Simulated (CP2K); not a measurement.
# PM3 run of BSiH2O3F3 (SMILES OB(O)O[Si](F)(F)F)

What is the energy difference between two shapes of BSiH2O3F3 at PM3? 

Program for the calculation: CP2K 2026.2.

3 further runs of the same task are left out: 1 that didn't finish, 2 set aside as unsound or not needed.

## Step 1: The system as given

BSiH2O3F3: 10 atoms, total charge 0, spin state singlet. SMILES: `OB(O)O[Si](F)(F)F`. The shape comes from a force field and isn't a relaxed structure.

Bond lengths: O1–B2 1.461 Å, B2–O3 1.461 Å, B2–O4 1.429 Å, O4–Si5 1.678 Å, Si5–F6 1.709 Å, Si5–F7 1.699 Å, Si5–F8 1.652 Å, O1–H9 0.947 Å, O3–H10 1.041 Å. Some angles: O1–B2–O3 121.1°, O1–B2–O4 117.6°, O3–B2–O4 121.3°, B2–O4–Si5 111.1°, O4–Si5–F6 109.2°, O4–Si5–F7 109.4°, O4–Si5–F8 111.9°, F6–Si5–F7 108.6°, F6–Si5–F8 109.0°, F7–Si5–F8 108.7°.

## Step 2: Energy and gradient at PM3

calc.inp reads:

```
&global
    project_name calc
    run_type ENERGY_FORCE
    print_level MEDIUM
&end global
&force_eval
    method Quickstep
    &dft
        charge 0
        multiplicity 1
        ! Quickstep
        &qs
            method PM3
            eps_default 1.0E-10
            &se
                &coulomb
                    cutoff [angstrom] 50
                    rc_range [angstrom] 0
                &end coulomb
                &exchange
                    cutoff [angstrom] 50
                    rc_range [angstrom] 0
                &end exchange
            &end se
        &end qs
        ! isolated system
        &poisson
            periodic NONE
            poisson_solver ANALYTIC
        &end poisson
        ! self-consistent field
        &scf
            scf_guess ATOMIC
            eps_scf 1.0E-06
            max_scf 150
            &diagonalization
                algorithm STANDARD
            &end diagonalization
            &mixing
                method DIRECT_P_MIXING
                alpha 0.4
            &end mixing
        &end scf
        ! extra output
        &print
            &moments
                periodic F
                reference COM
                max_moment 1
            &end moments
            &mo ON
                energies T
                occupation_numbers T
                ndigits 6
                &each
                    qs_scf 0
                &end each
                add_last NUMERIC
            &end mo
            &hirshfeld OFF
            &end hirshfeld
        &end print
    &end dft
    &subsys
        ! vacuum box
        &cell
            abc [angstrom] 10.6 12.8 11.3
            periodic NONE
        &end cell
        &coord
            O      0.127300     1.515000    -1.464000
            B     -0.637000     0.926700    -0.366800
            O     -1.030100     1.725700     0.791600
            O     -1.025500    -0.443400    -0.490000
            Si     0.142600    -1.462300     0.153200
            F      0.400500    -1.058800     1.793400
            F      1.602200    -1.251800    -0.691400
            F     -0.302100    -3.050200     0.053200
            H      1.041900     1.434300    -1.231900
            H     -0.236700     1.613500     1.455800
        &end coord
        &topology
            &center_coordinates
            &end center_coordinates
        &end topology
    &end subsys
    ! extra output
    &print
        &forces ON
        &end forces
    &end print
&end force_eval
```

Run with:

```
$ OMP_NUM_THREADS=1 cp2k.psmp calc.inp > calc.out
```

Log:

```text
CP2K| version string:                                       CP2K version 2026.2
 CP2K| Input file name                                                  calc.inp

 GLOBAL| Basis set file name                                           BASIS_SET
 GLOBAL| Potential file name                                           POTENTIAL
 GLOBAL| Coordinate file name                                      __STD_INPUT__
 GLOBAL| Method name                                                        CP2K
 GLOBAL| Project name                                                       calc
 GLOBAL| Run type                                                   ENERGY_FORCE
 GLOBAL| FFT library                                                       FFTW3
 GLOBAL| Diagonalization library                                       ScaLAPACK
 GLOBAL| Global print level                                               MEDIUM
 GLOBAL| Total number of message passing processes                             1
 GLOBAL| Number of threads for this process                                    1
 GLOBAL| CPU model name                                                  UNKNOWN

 CELL| Volume [angstrom^3]:                                          1533.184000
 CELL| Vector a [angstrom]:      10.600     0.000     0.000   |a| =    10.600000
 CELL| Vector b [angstrom]:       0.000    12.800     0.000   |b| =    12.800000
 CELL| Vector c [angstrom]:       0.000     0.000    11.300   |c| =    11.300000
 CELL| Angle (b,c), alpha [degree]:                                    90.000000
 CELL| Angle (a,c), beta  [degree]:                                    90.000000
 CELL| Angle (a,b), gamma [degree]:                                    90.000000
 CELL| Numerically orthorhombic:                                             YES
 CELL| Periodicity                                                          NONE

 GENERATE|  Preliminary Number of Bonds generated:                             0
 GENERATE|  Achieved consistency in connectivity generation.

                                   2008 - 2015

 SEMIEMPIRICAL|                             Coulomb Integral cutoff/taper values
 SEMIEMPIRICAL| Cutoff [a.u.]                                             94.486
 SEMIEMPIRICAL| Taper  [a.u.]                                             94.486
 SEMIEMPIRICAL| Range  [a.u.]                                              0.000

 SEMIEMPIRICAL|                            Exchange Integral cutoff/taper values
 SEMIEMPIRICAL| Cutoff [a.u.]                                             94.486
 SEMIEMPIRICAL| Taper  [a.u.]                                             94.486
 SEMIEMPIRICAL| Range  [a.u.]                                              0.000

 ATOMIC KIND INFORMATION

  1. Atomic kind: O                                     Number of atoms:       3

     Orbital Basis Set                                             Oxygen_STO-6G

       Number of orbital shell sets:                                           2
       Number of orbital shells:                                               2
       Number of primitive Cartesian functions:                               12
       Number of Cartesian basis functions:                                    4
       Number of spherical basis functions:                                    4
       Norm type:                                                              2

     AE Potential information for                                         Oxygen
       Gaussian exponent of the core charge distribution:               3.753049
       Electronic configuration (s p d ...):                       2   4   0   0

  2. Atomic kind: B                                     Number of atoms:       1

     Orbital Basis Set                                              Boron_STO-6G

       Number of orbital shell sets:                                           2
       Number of orbital shells:                                               2
       Number of primitive Cartesian functions:                               12
       Number of Cartesian basis functions:                                    4
       Number of spherical basis functions:                                    4
       Norm type:                                                              2

     AE Potential information for                                          Boron
       Gaussian exponent of the core charge distribution:               2.974420
       Electronic configuration (s p d ...):                       2   1   0   0

  3. Atomic kind: Si                                    Number of atoms:       1

     Orbital Basis Set                                            Silicon_STO-6G

       Number of orbital shell sets:                                           2
       Number of orbital shells:                                               2
       Number of primitive Cartesian functions:                               12
       Number of Cartesian basis functions:                                    4
       Number of spherical basis functions:                                    4
       Norm type:                                                              2

     AE Potential information for                                        Silicon
       Gaussian exponent of the core charge distribution:               1.623245
       Electronic configuration (s p d ...):                       2   2   0   0

  4. Atomic kind: F                                     Number of atoms:       3

     Orbital Basis Set                                           Fluorine_STO-6G

       Number of orbital shell sets:                                           2
       Number of orbital shells:                                               2
       Number of primitive Cartesian functions:                               12
       Number of Cartesian basis functions:                                    4
       Number of spherical basis functions:                                    4
       Norm type:                                                              2

     AE Potential information for                                       Fluorine
       Gaussian exponent of the core charge distribution:               3.858025
       Electronic configuration (s p d ...):                       2   5   0   0

  5. Atomic kind: H                                     Number of atoms:       2

     Orbital Basis Set                                           Hydrogen_STO-6G

       Number of orbital shell sets:                                           1
       Number of orbital shells:                                               1
       Number of primitive Cartesian functions:                                6
       Number of Cartesian basis functions:                                    1
       Number of spherical basis functions:                                    1
       Norm type:                                                              2

     AE Potential information for                                       Hydrogen
       Gaussian exponent of the core charge distribution:              12.500000
       Electronic configuration (s p d ...):                       1   0   0   0

 MOLECULE KIND INFORMATION

 All atoms are their own molecule, skipping detailed information

 TOTAL NUMBERS AND MAXIMUM NUMBERS

  Total number of            - Atomic kinds:                                   5
                             - Atoms:                                         10
                             - Shell sets:                                    18
                             - Shells:                                        18
                             - Primitive Cartesian functions:                108
                             - Cartesian basis functions:                     34
                             - Spherical basis functions:                     34

  Maximum angular momentum of the orbital basis functions:                     1

 MODULE QUICKSTEP: ATOMIC COORDINATES IN ANGSTROM

   Atom Kind Element         X             Y             Z       Z(eff)     Mass
      1    1 O     8      5.141250      8.577250      4.021300   6.0000  15.9994
      2    2 B     5      4.376950      7.988950      5.118500   3.0000  10.8110
      3    1 O     8      3.983850      8.787950      6.276900   6.0000  15.9994
[... 6 lines of this table left out ...]
     10    5 H     1      4.777250      8.675750      6.941100   1.0000   1.0079

 SCF PARAMETERS         Density guess:                                    ATOMIC
                        --------------------------------------------------------
                        max_scf:                                             150
                        max_scf_history:                                       0
                        max_diis:                                              4
                        --------------------------------------------------------
                        eps_scf:                                        1.00E-06
                        eps_scf_history:                                0.00E+00
                        eps_diis:                                       1.00E-01
                        eps_eigval:                                     1.00E-05
                        --------------------------------------------------------
                        level_shift [a.u.]:                             0.000000
                        --------------------------------------------------------
                        Mixing method:                           DIRECT_P_MIXING
                        --------------------------------------------------------
                        No outer SCF

 PW_GRID| Information for grid number                                          1
 PW_GRID| Cutoff [a.u.]                                                      1.0
 PW_GRID| spherical cutoff:                                                   NO
 PW_GRID|   Bounds   1             -4       4                Points:           9
 PW_GRID|   Bounds   2             -6       5                Points:          12
 PW_GRID|   Bounds   3             -4       4                Points:           9
 PW_GRID| Volume element (a.u.^3)   10.64         Volume (a.u.^3)     10346.4386
 PW_GRID| Grid span                                                    FULLSPACE

 POISSON| Solver                                                        ANALYTIC
 POISSON| Periodicity                                                       NONE

 Extrapolation method: initial_guess

 Number of electrons:                                                         48
 Number of occupied orbitals:                                                 24
 Number of molecular orbitals:                                                24

 Number of orbital functions:                                                 34
 Number of independent orbital functions:                                     34

 SCF WAVEFUNCTION OPTIMIZATION

  Step     Update method      Time    Convergence         Total energy    Change
  ------------------------------------------------------------------------------
     1 P_Mix/Diag. 0.40E+00    0.0     0.76187043       -80.0195873971 -8.00E+01
     2 P_Mix/Diag. 0.40E+00    0.0     0.49150406       -82.5379371503 -2.52E+00
     3 P_Mix/Diag. 0.40E+00    0.0     0.31241180       -84.2545391800 -1.72E+00
     4 P_Mix/Diag. 0.40E+00    0.0     0.19787448       -85.3768955604 -1.12E+00
     5 P_Mix/Diag. 0.40E+00    0.0     0.12549063       -86.0911693450 -7.14E-01
     6 P_Mix/Diag. 0.40E+00    0.0     0.07991825       -86.5378263784 -4.47E-01
     7 DIIS/Diag.  0.91E-02    0.0     0.08389771       -86.8139426306 -2.76E-01
     8 DIIS/Diag.  0.84E-03    0.0     0.00608923       -87.2463332758 -4.32E-01
     9 DIIS/Diag.  0.25E-02    0.0     0.00553168       -87.2462487547  8.45E-05
    10 DIIS/Diag.  0.14E-02    0.0     0.00295236       -87.2463278103 -7.91E-05
    11 DIIS/Diag.  0.11E-03    0.0     0.00039098       -87.2463459141 -1.81E-05
    12 DIIS/Diag.  0.89E-05    0.0     0.00002143       -87.2463461440 -2.30E-07
    13 DIIS/Diag.  0.33E-05    0.0     0.00001217       -87.2463461462 -2.17E-09
    14 DIIS/Diag.  0.12E-05    0.0     0.00000561       -87.2463461466 -3.68E-10
    15 DIIS/Diag.  0.28E-06    0.0     0.00000097       -87.2463461466 -3.22E-11

  *** SCF run converged in    15 steps ***

  Core-core repulsion energy [eV]:                           4723.08933124956366
  Core Hamiltonian energy [eV]:                             -4089.55834462925759
  Two-electron integral energy [eV]:                        -6015.24960339488553
  Electronic energy [eV]:                                   -7097.18314632670081

  Total energy [eV]:                                        -2374.09381507713670

  Atomic reference energy [eV]:                              2351.93188265715071
  Heat of formation [kcal/mol]:                              -511.06634311009532

 MO| EIGENVALUES AND OCCUPATION NUMBERS
 MO|
 MO|  Index      Eigenvalue [a.u.]        Eigenvalue [eV]             Occupation
 MO|      1              -1.370594             -37.295768               2.000000
 MO|      2              -1.270139             -34.562248               2.000000
 MO|      3              -1.254960             -34.149191               2.000000
[... 20 lines of this table left out ...]
 MO|     24              -0.440571             -11.988536               2.000000
 MO| Sum:                                                              48.000000
 MO| E(Fermi):           -0.440571 a.u.        -11.988536 eV

 POPULATION ANALYSIS

  # Atom   Element   Kind        Atomic population                    Net charge
       1      O         1                 6.471528                     -0.471528
       3      O         1                 6.463757                     -0.463757
       4      O         1                 6.574520                     -0.574520
[... 6 lines of this table left out ...]
      10      H         5                 0.802558                      0.197442
 # Total charge                          48.000000                      0.000000

 SE_DIPOLE| Dipole type                                             non-periodic
 SE_DIPOLE| Moment [a.u.]          -0.78613334       0.27479835      -0.45071174
 SE_DIPOLE| Moment [Debye]         -1.99815146       0.69846767      -1.14559485
 SE_DIPOLE| Derivative [a.u.]       0.00000000       0.00000000       0.00000000

 ENERGY| Total FORCE_EVAL ( QS ) energy [hartree]            -87.246346146601965

 FORCES| Atomic forces [hartree/bohr]
 FORCES|   Atom     x               y               z               |f|
 FORCES|      1 -9.65597217E-03 -7.78585916E-03  1.88908346E-02   2.25991378E-02
 FORCES|      2 -4.30512373E-03  9.07871026E-03 -5.98834473E-03   1.16968946E-02
 FORCES|      3  6.42793086E-02 -2.08287836E-02  2.87447164E-02   7.34297383E-02
[... 7 lines of this table left out ...]
 FORCES| Sum    -3.46944695E-16 -2.77555756E-15 -5.68989300E-16
 FORCES| Total atomic force                                       2.85444202E-15

 MEMORY| Estimated peak process memory [MiB]                                 138

 -------------------------------------------------------------------------------
 ----                             MULTIGRID INFO                            ----
 -------------------------------------------------------------------------------
 total grid count     :          2970              cutoff [a.u.]            1.00

 -------------------------------------------------------------------------------
 -                                                                             -
 -                                T I M I N G                                  -
 -                                                                             -
 -------------------------------------------------------------------------------
 SUBROUTINE                       CALLS  ASD         SELF TIME        TOTAL TIME
                                MAXIMUM       AVERAGE  MAXIMUM  AVERAGE  MAXIMUM
 CP2K                                 1  1.0    0.004    0.004    0.044    0.044
 qs_forces                            1  2.0    0.000    0.000    0.034    0.034
 qs_energies                          1  3.0    0.000    0.000    0.030    0.030
 scf_env_do_scf                       1  4.0    0.000    0.000    0.028    0.028
 scf_env_do_scf_inner_loop           15  5.0    0.001    0.001    0.028    0.028
 qs_scf_new_mos                      15  6.0    0.000    0.000    0.018    0.018
 calculate_dm_sparse                 15  7.0    0.000    0.000    0.009    0.009
 cp_dbcsr_plus_fm_fm_t               15  8.0    0.000    0.000    0.009    0.009
 rebuild_ks_matrix                   16  6.8    0.000    0.000    0.009    0.009
 build_se_fock_matrix                16  7.8    0.000    0.000    0.009    0.009
 qs_ks_update_qs_env                 15  6.0    0.000    0.000    0.008    0.008
 dbcsr_multiply_generic              15  9.0    0.001    0.001    0.007    0.007
 build_fock_matrix_coulomb           16  8.8    0.002    0.002    0.006    0.006
 qs_init_subsys                       1  2.0    0.001    0.001    0.005    0.005
 eigensolver_simple                  15  7.0    0.001    0.001    0.004    0.004
 -------------------------------------------------------------------------------

 -------------------------------------------------------------------------------
```

Wall time 0.4 s (1 thread of Arm Neoverse N1, shared host); peak memory 0.14 GiB.

(Part 1 of 2 ends here.)
